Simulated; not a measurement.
# F started on an N site in h-BN monolayer AlN, 50 atoms

Wanted: geometry and frontier levels of the defect cell, compared across PBEsol and HSE06.

Method: density functional theory, PAW datasets, plane waves.

## Step 1: Starting point

50 atoms (25 Al, 24 N, 1 F); a = 15.569 Å, b = 15.569 Å, c = 15.000 Å, α = 90.00°, β = 90.00°, γ = 120.00°. All atoms were shaken off their sites by about 0.02 Å along each axis. Defect site 1: (0.533, 0.467, 0.500).

Plan of the steps: (2) PBEsol relaxation at the Γ point alone, on 7 threads of Arm Neoverse-V2; (3) HSE06 single point at the Γ point alone, on 7 threads of Arm Neoverse-V2.

## Step 2: Relaxation of the positions (PBEsol)

in.yaml reads:

```yaml
crystal:
  lattice:
    - [15.568560, 0.000000, 0.000000]
    - [-7.784280, 13.482770, 0.000000]
    - [0.000000, 0.000000, 15.000000]
  atoms:
    - { symbol: Al, position: [0.069071, 0.132836, 0.500968] }
    - { symbol: Al, position: [0.067918, 0.334471, 0.500179] }
    - { symbol: Al, position: [0.066072, 0.533513, 0.500978] }
    - { symbol: Al, position: [0.066795, 0.733244, 0.502470] }
    - { symbol: Al, position: [0.066585, 0.933934, 0.501689] }
    - { symbol: Al, position: [0.267509, 0.132984, 0.499439] }
    - { symbol: Al, position: [0.266178, 0.335191, 0.500622] }
    - { symbol: Al, position: [0.264669, 0.533349, 0.500307] }
    - { symbol: Al, position: [0.268031, 0.734380, 0.498341] }
    - { symbol: Al, position: [0.269167, 0.932727, 0.500750] }
    - { symbol: Al, position: [0.467914, 0.133943, 0.498460] }
    - { symbol: Al, position: [0.468299, 0.333064, 0.498613] }
    - { symbol: Al, position: [0.465458, 0.531969, 0.500945] }
    - { symbol: Al, position: [0.465659, 0.731779, 0.499832] }
    - { symbol: Al, position: [0.467539, 0.933230, 0.499934] }
    - { symbol: Al, position: [0.667431, 0.133730, 0.500207] }
    - { symbol: Al, position: [0.668370, 0.333179, 0.499770] }
    - { symbol: Al, position: [0.666811, 0.533211, 0.498996] }
    - { symbol: Al, position: [0.666581, 0.734286, 0.500879] }
    - { symbol: Al, position: [0.666654, 0.929652, 0.499203] }
    - { symbol: Al, position: [0.868332, 0.132942, 0.502240] }
    - { symbol: Al, position: [0.867649, 0.335102, 0.500958] }
    - { symbol: Al, position: [0.866846, 0.535502, 0.498333] }
    - { symbol: Al, position: [0.866957, 0.734410, 0.499704] }
    - { symbol: Al, position: [0.867941, 0.932258, 0.500730] }
    - { symbol: N, position: [0.133628, 0.066894, 0.502132] }
    - { symbol: N, position: [0.133071, 0.263997, 0.499707] }
    - { symbol: N, position: [0.131628, 0.465525, 0.501318] }
    - { symbol: N, position: [0.132113, 0.667430, 0.499807] }
    - { symbol: N, position: [0.130677, 0.867503, 0.500760] }
    - { symbol: N, position: [0.333124, 0.065570, 0.500409] }
    - { symbol: N, position: [0.333528, 0.266535, 0.500045] }
    - { symbol: N, position: [0.333442, 0.466662, 0.502663] }
    - { symbol: N, position: [0.333405, 0.667496, 0.499654] }
    - { symbol: N, position: [0.334616, 0.865654, 0.498439] }
    - { symbol: N, position: [0.533051, 0.067167, 0.498263] }
    - { symbol: N, position: [0.532012, 0.265963, 0.501970] }
    - { symbol: N, position: [0.532474, 0.665739, 0.499525] }
    - { symbol: N, position: [0.531838, 0.865192, 0.500178] }
    - { symbol: N, position: [0.734305, 0.066454, 0.500397] }
    - { symbol: N, position: [0.732782, 0.265857, 0.499229] }
    - { symbol: N, position: [0.733290, 0.468606, 0.499580] }
    - { symbol: N, position: [0.733589, 0.668241, 0.500519] }
    - { symbol: N, position: [0.733330, 0.867169, 0.497664] }
    - { symbol: N, position: [0.933694, 0.067386, 0.500762] }
    - { symbol: N, position: [0.931906, 0.263931, 0.498942] }
    - { symbol: N, position: [0.932036, 0.466098, 0.500891] }
    - { symbol: N, position: [0.934598, 0.666533, 0.500462] }
    - { symbol: N, position: [0.932739, 0.868801, 0.500145] }
    - { symbol: F, position: [0.533622, 0.465545, 0.500166] }
kpoints:
  mp_grid: { grid: [1, 1, 1] }
hamiltonian:
  xc: pbesol
scf:
  occupations: { method: fermi_dirac, width: 0.01 }
relax:
  f_tol: 0.03
  max_steps: 80
  escape_saddle: false
  adjacent_minimum: "off"
output:
  forces: true
  eigenvalues: true
  populations: true
```

Run with:

```sh
$ dft run in.yaml --threads 7 --pin off --max-ram 13300MiB --runs-dir r --events-out ev --progress --plain
```

Only the run's report was kept, not its log:

| item | value |
| --- | --- |
| plane waves | 61377 |
| k points | 1 |
| bands | 151 |
| electrons | 202 |
| SCF iterations of the last step | 7 |
| free energy (eV) | -23039.1445 |
| E at zero smearing (eV) | -23039.1445 |
| Fermi energy (eV) | -1.645 |
| largest force (eV/Å) | 0.011 on atom 18 |

Wall time 2.1 min (7 threads of Arm Neoverse-V2, shared host); peak memory 2.4 GiB.

The walk:

| accepted step | energy change (eV) | largest force component (eV/Å) | SCF cycles |
| --- | --- | --- | --- |
| 1 | 0.000 | 3.217 | 6 |
| 2 | -0.693 | 2.034 | 6 |
| 3 | -1.296 | 0.990 | 6 |
| 4 | -1.646 | 0.977 | 6 |
| 5 | -1.900 | 0.678 | 5 |
| 6 | -2.191 | 0.487 | 5 |
| 7 | -2.412 | 0.311 | 5 |
| 8 | -2.510 | 0.164 | 5 |
| 9 | -2.547 | 0.157 | 7 |
| 10 | -2.588 | 0.336 | 7 |
| 11 | -2.704 | 0.497 | 6 |
| 12 | -2.841 | 0.415 | 6 |
| 13 | -2.943 | 0.145 | 5 |
| 14 | -2.970 | 0.346 | 7 |
| 15 | -3.008 | 0.130 | 7 |
| 16 | -3.015 | 0.046 | 6 |
| 17 | -3.016 | 0.009 | 7 |

Largest shifts, less the median shift:

| atom | shift (Å) | dx | dy | dz |
| --- | --- | --- | --- | --- |
| F50 | 1.750 | -0.737 | -0.406 | 1.534 |
| N38 | 0.394 | 0.056 | -0.063 | 0.385 |
| N37 | 0.362 | -0.022 | 0.086 | 0.351 |
| Al12 | 0.345 | -0.067 | 0.112 | 0.319 |
| Al11 | 0.306 | -0.027 | 0.043 | 0.302 |
| Al13 | 0.304 | 0.086 | -0.075 | 0.282 |
| N36 | 0.296 | -0.004 | 0.013 | 0.296 |
| Al14 | 0.284 | 0.045 | -0.020 | 0.280 |

The shell about the placed atom F50 (Å):

| atom | before (Å) | after (Å) | own shift (Å) |
| --- | --- | --- | --- |
| Al12 | 1.786 | 1.899 | 0.274 |
| Al13 | 1.815 | 1.901 | 0.235 |
| N32 | 3.107 | 2.853 | 0.131 |
| N33 | 3.125 | 2.853 | 0.168 |
| Al18 | 1.796 | 3.134 | 0.348 |
| Al7 | 3.606 | 3.188 | 0.164 |
| N37 | 3.095 | 3.347 | 0.287 |
| N38 | 3.126 | 3.349 | 0.318 |

At the Γ point alone the filled levels end at -3.009 eV and the empty ones begin at -0.281 eV, a spacing of 2.73 eV.

The top filled level lies 5.09 eV and the lowest empty level 2.37 eV below the vacuum level.

## Step 3: HSE06 single point

in.yaml reads:

```yaml
crystal:
  lattice:
    - [15.568560, 0.000000, 0.000000]
    - [-7.784280, 13.482770, 0.000000]
    - [0.000000, 0.000000, 15.000000]
  atoms:
    - { symbol: Al, position: [0.067708, 0.133601, 0.490252] }
    - { symbol: Al, position: [0.067710, 0.333885, 0.490246] }
    - { symbol: Al, position: [0.068413, 0.533958, 0.491445] }
    - { symbol: Al, position: [0.068616, 0.734190, 0.490707] }
    - { symbol: Al, position: [0.068408, 0.934215, 0.491456] }
    - { symbol: Al, position: [0.269744, 0.136065, 0.494704] }
    - { symbol: Al, position: [0.267974, 0.333885, 0.490030] }
    - { symbol: Al, position: [0.269775, 0.533445, 0.494657] }
    - { symbol: Al, position: [0.269075, 0.733851, 0.501350] }
    - { symbol: Al, position: [0.269071, 0.934991, 0.501387] }
    - { symbol: Al, position: [0.468756, 0.137666, 0.513298] }
    - { symbol: Al, position: [0.469123, 0.341925, 0.514609] }
    - { symbol: Al, position: [0.469213, 0.526975, 0.514481] }
    - { symbol: Al, position: [0.468768, 0.730880, 0.513213] }
    - { symbol: Al, position: [0.468654, 0.934224, 0.510599] }
    - { symbol: Al, position: [0.667783, 0.134456, 0.507901] }
    - { symbol: Al, position: [0.667198, 0.335374, 0.502556] }
    - { symbol: Al, position: [0.661728, 0.530768, 0.476219] }
    - { symbol: Al, position: [0.667182, 0.731601, 0.502438] }
    - { symbol: Al, position: [0.667781, 0.933107, 0.507840] }
    - { symbol: Al, position: [0.867468, 0.133623, 0.497764] }
    - { symbol: Al, position: [0.867243, 0.334084, 0.495192] }
    - { symbol: Al, position: [0.866960, 0.533901, 0.485849] }
    - { symbol: Al, position: [0.866978, 0.732844, 0.485830] }
    - { symbol: Al, position: [0.867239, 0.932934, 0.495135] }
    - { symbol: N, position: [0.135738, 0.068074, 0.490609] }
    - { symbol: N, position: [0.134411, 0.267093, 0.487891] }
    - { symbol: N, position: [0.135758, 0.467442, 0.490578] }
    - { symbol: N, position: [0.135538, 0.667499, 0.493814] }
    - { symbol: N, position: [0.135537, 0.867807, 0.493836] }
    - { symbol: N, position: [0.335618, 0.068799, 0.504409] }
    - { symbol: N, position: [0.337414, 0.269882, 0.492179] }
    - { symbol: N, position: [0.337466, 0.467320, 0.492135] }
    - { symbol: N, position: [0.335622, 0.666596, 0.504335] }
    - { symbol: N, position: [0.335207, 0.867491, 0.505774] }
    - { symbol: N, position: [0.534264, 0.068705, 0.512713] }
    - { symbol: N, position: [0.534742, 0.272871, 0.520063] }
    - { symbol: N, position: [0.534732, 0.661653, 0.519916] }
    - { symbol: N, position: [0.534264, 0.865357, 0.512656] }
    - { symbol: N, position: [0.733986, 0.066886, 0.505365] }
    - { symbol: N, position: [0.733672, 0.268083, 0.502626] }
    - { symbol: N, position: [0.732480, 0.467409, 0.483721] }
    - { symbol: N, position: [0.732512, 0.664876, 0.483690] }
    - { symbol: N, position: [0.733667, 0.865371, 0.502511] }
    - { symbol: N, position: [0.933993, 0.066579, 0.493957] }
    - { symbol: N, position: [0.933995, 0.267195, 0.493980] }
    - { symbol: N, position: [0.934348, 0.467549, 0.490204] }
    - { symbol: N, position: [0.934878, 0.667322, 0.484737] }
    - { symbol: N, position: [0.934352, 0.866580, 0.490176] }
    - { symbol: F, position: [0.472174, 0.435947, 0.597140] }
kpoints:
  mp_grid: { grid: [1, 1, 1] }
hamiltonian:
  xc: hse06
scf:
  occupations: { method: fermi_dirac, width: 0.01 }
output:
  forces: true
  eigenvalues: true
  populations: true
  eigenstates: { kpoints: [[0, 0, 0]], e_range: [-6.0, 6.0], localisation: true }
```

Run with:

```sh
$ dft run in.yaml --threads 7 --pin off --max-ram 13300MiB --runs-dir r --events-out ev --progress --plain
```

The log of this run was not kept. Its report gave:

| item | value |
| --- | --- |
| plane waves | 61377 |
| k points | 1 |
| bands | 151 |
| electrons | 202 |
| SCF iterations | 16 |
| outer exchange loops | 2 |
| free energy (eV) | -23512.0267 |
| E at zero smearing (eV) | -23512.0267 |
| Fermi energy (eV) | -1.674 |
| largest force (eV/Å) | 0.203 on atom 18 |

It took 4 min on 7 threads of Arm Neoverse-V2, shared host; peak memory 8.6 GiB.

Spacing of the frontier levels at the Γ point alone: 3.56 eV (-3.454 to 0.105 eV).

The states next to the gap (eigenstates.tsv), from the top filled level:

| level (eV) | spin | filling | atoms sharing it | main element | its share | largest atom |
| --- | --- | --- | --- | --- | --- | --- |
| 0.00 | both | 2.00 | 6.7 | Al | 0.64 | Al18 (0.30) |
| 3.56 | both | 0.00 | 45.7 | Al | 0.54 | – |

On these atoms HSE06 leaves forces up to 0.20 eV/Å (on Al18), as they were relaxed at another level of theory (and may have been on other k points).

Planar mean of the electrostatic potential energy along c, from the vacuum level:

(z (Å), v (eV)): (0.00, 0.00), (0.28, 0.00), (0.56, 0.00), (0.69, 0.00), (0.97, 0.00), (1.25, 0.00), (1.53, 0.00), (1.81, 0.00), (2.08, -0.01), (2.22, -0.01), (2.50, -0.01), (2.78, -0.01), (3.06, -0.01), (3.33, -0.01), (3.47, -0.01), (3.75, -0.01), (4.03, -0.02), (4.31, -0.02), (4.58, -0.03), (4.72, -0.04), (5.00, -0.06), (5.28, -0.12), (5.56, -0.24), (5.83, -0.52), (6.11, -1.12), (6.25, -1.65), (6.53, -3.62), (6.81, -7.40), (7.08, -12.15), (7.36, -15.21), (7.50, -15.45), (7.78, -13.22), (8.06, -8.81), (8.33, -4.76), (8.61, -2.39), (8.75, -1.74), (9.03, -0.96), (9.31, -0.50), (9.58, -0.18), (9.86, -0.06), (10.14, -0.01), (10.28, 0.00), (10.56, 0.01), (10.83, 0.01), (11.11, 0.01), (11.39, 0.01), (11.53, 0.01), (11.81, 0.01), (12.08, 0.01), (12.36, 0.01), (12.64, 0.01), (12.78, 0.01), (13.06, 0.01), (13.33, 0.01), (13.61, 0.01), (13.89, 0.01), (14.17, 0.00), (14.31, 0.00), (14.58, 0.00), (14.86, 0.00)

The top filled level lies 5.51 eV and the lowest empty level 1.95 eV below the vacuum level.

## Step 4: Outcome

```
             level                     time  top filled to lowest empty (eV)  top filled below vacuum (eV)
PBEsol, relaxation  2.1 min (7 CPU threads)                             2.73                          5.09
             HSE06    4 min (7 CPU threads)                             3.56                          5.51
```

```
     quantity                              value
   relaxation  17 recorded steps, 3.02 eV gained
largest shift                       1.75 Å (F50)
```

**In words.** Relaxation gains 3.02 eV, with shifts up to 1.75 Å (F50). At the same k points, PBEsol gives a spacing 0.83 eV smaller than the 3.56 eV of HSE06. In a defect cell this spacing can involve defect levels, so it need not be the gap.
